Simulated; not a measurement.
# Hf started in the widest void in baddeleyite HfO2, 97 atoms, charge +1

Wanted: geometry, formation energy and gap levels of the defect, compared across PBEsol and HSE06.

Program: an electronic-structure code, PAW, plane waves. These are calculated values, not measurements.

## 1. Starting point

97 atoms (33 Hf, 64 O); a = 10.192 Å, b = 10.353 Å, c = 10.541 Å, α = 90.00°, β = 99.61°, γ = 90.00°. All atoms were shaken off their sites by about 0.02 Å along each axis; atoms next to an added one may be pushed further to make room. Defect site 1: (0.556, 0.282, 0.501). Starting moments add up to 1 μB.

Plan of the steps: (2) PBEsol relaxation at the single k point (¼, ¼, ¼), on 1 × NVIDIA GB200 with 8 threads of Arm Neoverse-V2; (3) HSE06 single point at the single k point (¼, ¼, ¼), on 1 × NVIDIA GB200 with 8 threads of Arm Neoverse-V2.

## 2. PBEsol relaxation in the fixed cell

The input, in.yaml:

```yaml
crystal:
  lattice:
    - [10.192033, 0.000000, -0.028122]
    - [0.000000, 10.353053, 0.000000]
    - [-1.730651, 0.000000, 10.398275]
  atoms:
    - { symbol: Hf, position: [0.138895, 0.023989, 0.106829] }
    - { symbol: Hf, position: [0.135529, 0.022756, 0.602069] }
    - { symbol: Hf, position: [0.137651, 0.520672, 0.105436] }
    - { symbol: Hf, position: [0.141176, 0.524995, 0.601531] }
    - { symbol: Hf, position: [0.636606, 0.026075, 0.102513] }
    - { symbol: Hf, position: [0.635830, 0.023394, 0.604321] }
    - { symbol: Hf, position: [0.640266, 0.521912, 0.104059] }
    - { symbol: Hf, position: [0.636556, 0.520815, 0.606277] }
    - { symbol: Hf, position: [0.359216, 0.271530, 0.141104] }
    - { symbol: Hf, position: [0.360641, 0.269750, 0.648606] }
    - { symbol: Hf, position: [0.361479, 0.769982, 0.145482] }
    - { symbol: Hf, position: [0.360765, 0.772231, 0.651093] }
    - { symbol: Hf, position: [0.861198, 0.270814, 0.144465] }
    - { symbol: Hf, position: [0.858155, 0.270808, 0.647396] }
    - { symbol: Hf, position: [0.861820, 0.769877, 0.146837] }
    - { symbol: Hf, position: [0.860503, 0.769003, 0.645429] }
    - { symbol: Hf, position: [0.359973, 0.480269, 0.391647] }
    - { symbol: Hf, position: [0.362217, 0.476697, 0.895240] }
    - { symbol: Hf, position: [0.364151, 0.979225, 0.393434] }
    - { symbol: Hf, position: [0.359168, 0.980838, 0.895582] }
    - { symbol: Hf, position: [0.865096, 0.476772, 0.398984] }
    - { symbol: Hf, position: [0.862226, 0.480243, 0.894731] }
    - { symbol: Hf, position: [0.861179, 0.975876, 0.397395] }
    - { symbol: Hf, position: [0.863104, 0.974939, 0.896949] }
    - { symbol: Hf, position: [0.137849, 0.227179, 0.354791] }
    - { symbol: Hf, position: [0.138193, 0.229446, 0.853105] }
    - { symbol: Hf, position: [0.135409, 0.726685, 0.354626] }
    - { symbol: Hf, position: [0.140943, 0.732051, 0.854364] }
    - { symbol: Hf, position: [0.635950, 0.229722, 0.351110], spin: 0.143 }
    - { symbol: Hf, position: [0.637564, 0.227144, 0.852526] }
    - { symbol: Hf, position: [0.639441, 0.726702, 0.354274] }
    - { symbol: Hf, position: [0.635465, 0.727812, 0.854432] }
    - { symbol: Hf, position: [0.554880, 0.283662, 0.497889], spin: 0.143 }
    - { symbol: O, position: [0.036778, 0.169356, 0.175040] }
    - { symbol: O, position: [0.033191, 0.169751, 0.672723] }
    - { symbol: O, position: [0.035590, 0.669447, 0.168854] }
    - { symbol: O, position: [0.034869, 0.671889, 0.668724] }
    - { symbol: O, position: [0.537473, 0.166163, 0.172898] }
    - { symbol: O, position: [0.534871, 0.169466, 0.668900], spin: 0.143 }
    - { symbol: O, position: [0.536011, 0.667156, 0.170318] }
    - { symbol: O, position: [0.536446, 0.665031, 0.671261] }
    - { symbol: O, position: [0.463765, 0.417919, 0.077502] }
    - { symbol: O, position: [0.469475, 0.418063, 0.583149], spin: 0.143 }
    - { symbol: O, position: [0.464841, 0.919631, 0.077823] }
    - { symbol: O, position: [0.463049, 0.915098, 0.577825] }
    - { symbol: O, position: [0.964435, 0.420217, 0.078342] }
    - { symbol: O, position: [0.963855, 0.418208, 0.580993] }
    - { symbol: O, position: [0.961699, 0.917310, 0.081048] }
    - { symbol: O, position: [0.962227, 0.918008, 0.578832] }
    - { symbol: O, position: [0.465889, 0.333550, 0.326052], spin: 0.143 }
    - { symbol: O, position: [0.463832, 0.331874, 0.829001] }
    - { symbol: O, position: [0.466804, 0.834384, 0.330964] }
    - { symbol: O, position: [0.468011, 0.830406, 0.829292] }
    - { symbol: O, position: [0.962419, 0.330997, 0.332372] }
    - { symbol: O, position: [0.963300, 0.328115, 0.827814] }
    - { symbol: O, position: [0.965020, 0.831518, 0.329099] }
    - { symbol: O, position: [0.964976, 0.830162, 0.830082] }
    - { symbol: O, position: [0.032053, 0.079731, 0.420567] }
    - { symbol: O, position: [0.036261, 0.081229, 0.918832] }
    - { symbol: O, position: [0.034713, 0.583807, 0.418667] }
    - { symbol: O, position: [0.037358, 0.579684, 0.921626] }
    - { symbol: O, position: [0.537826, 0.082522, 0.420708], spin: 0.143 }
    - { symbol: O, position: [0.532856, 0.080912, 0.918249] }
    - { symbol: O, position: [0.536413, 0.578773, 0.420501] }
    - { symbol: O, position: [0.535374, 0.583296, 0.920633] }
    - { symbol: O, position: [0.223787, 0.380737, 0.240432] }
    - { symbol: O, position: [0.223566, 0.380022, 0.740733] }
    - { symbol: O, position: [0.224485, 0.880173, 0.242068] }
    - { symbol: O, position: [0.223068, 0.877589, 0.739007] }
    - { symbol: O, position: [0.722219, 0.377301, 0.242054] }
    - { symbol: O, position: [0.724178, 0.379074, 0.737083] }
    - { symbol: O, position: [0.722167, 0.883973, 0.239013] }
    - { symbol: O, position: [0.724050, 0.878782, 0.739904] }
    - { symbol: O, position: [0.275488, 0.127179, 0.010572] }
    - { symbol: O, position: [0.280262, 0.130190, 0.511996] }
    - { symbol: O, position: [0.276333, 0.630752, 0.012277] }
    - { symbol: O, position: [0.277802, 0.628618, 0.509926] }
    - { symbol: O, position: [0.778341, 0.127790, 0.009058] }
    - { symbol: O, position: [0.774076, 0.128019, 0.505637] }
    - { symbol: O, position: [0.776567, 0.629036, 0.010186] }
    - { symbol: O, position: [0.775037, 0.625030, 0.513552] }
    - { symbol: O, position: [0.275816, 0.118493, 0.257189] }
    - { symbol: O, position: [0.274774, 0.118735, 0.760813] }
    - { symbol: O, position: [0.276979, 0.624423, 0.260152] }
    - { symbol: O, position: [0.279082, 0.618984, 0.759832] }
    - { symbol: O, position: [0.776123, 0.116530, 0.257906] }
    - { symbol: O, position: [0.775350, 0.121527, 0.760353] }
    - { symbol: O, position: [0.776624, 0.622866, 0.260318] }
    - { symbol: O, position: [0.774143, 0.621803, 0.761240] }
    - { symbol: O, position: [0.220598, 0.369982, 0.491354] }
    - { symbol: O, position: [0.226421, 0.366634, 0.987383] }
    - { symbol: O, position: [0.223414, 0.871602, 0.490997] }
    - { symbol: O, position: [0.227632, 0.872669, 0.990230] }
    - { symbol: O, position: [0.726032, 0.373622, 0.488353], spin: 0.143 }
    - { symbol: O, position: [0.724834, 0.372881, 0.993070] }
    - { symbol: O, position: [0.726092, 0.871464, 0.490216] }
    - { symbol: O, position: [0.724853, 0.869013, 0.990756] }
  symmetry: { detect: false }
kpoints:
  mp_grid: { grid: [1, 1, 1], shift: [0.25, 0.25, 0.25] }
hamiltonian:
  xc: pbesol
total_charge: 1
magnetization:
  spin_polarized: true
scf:
  occupations: { method: fermi_dirac, width: 0.01 }
relax:
  f_tol: 0.03
  max_steps: 80
  escape_saddle: false
  adjacent_minimum: "off"
output:
  forces: true
  eigenvalues: true
  populations: true
  charged_corrections: { epsilon: 18 }
```

Launch:

```bash
> dft run in.yaml --threads 8 --pin off --max-ram 118750MiB --runs-dir r --events-out ev --progress --plain --backend cuda --devices 0, --max-vram 170GiB
```

The runs that follow: Single point with HSE06.

**Question.** What will these runs give? Wanted: for each run, formation energy; host gap; top filled to lowest empty; moment.

**Answer**, as computed:

```
             level           time  formation energy (eV)  host gap (eV)  top filled to lowest empty (eV)  moment (μB)
PBEsol, relaxation     18 s (GPU)                   1.37           3.96                             0.51         1.00
             HSE06  1.8 min (GPU)                   1.33           5.68                             1.41         1.00
```

```
            quantity                              value
          relaxation  11 recorded steps, 9.26 eV gained
       largest shift                      0.41 Å (Hf33)
largest local moment                     +0.42 μB on Hf
```

**In words.** Relaxation gains 9.26 eV, with shifts up to 0.41 Å (Hf33). The formation energy at E_F = VBM goes from 1.37 eV (PBEsol) to 1.33 eV (HSE06), as the host gap goes from 3.96 to 5.68 eV. The reservoirs are the elements' reference phases; where the defect changes the composition, the value depends on that choice. HSE06 puts 3 localised levels over 0.1 eV inside the gap, at 3.88 (filled), 4.17 (filled), 4.18 (filled) eV, the tightest of them shared by about 8 atoms. The host's edges were read at Γ, so band-like levels at this k point need not coincide with them. One k point and a cell of this size can leave errors of several tenths of an eV. The dielectric constant of 18 in the correction is an assumed value.
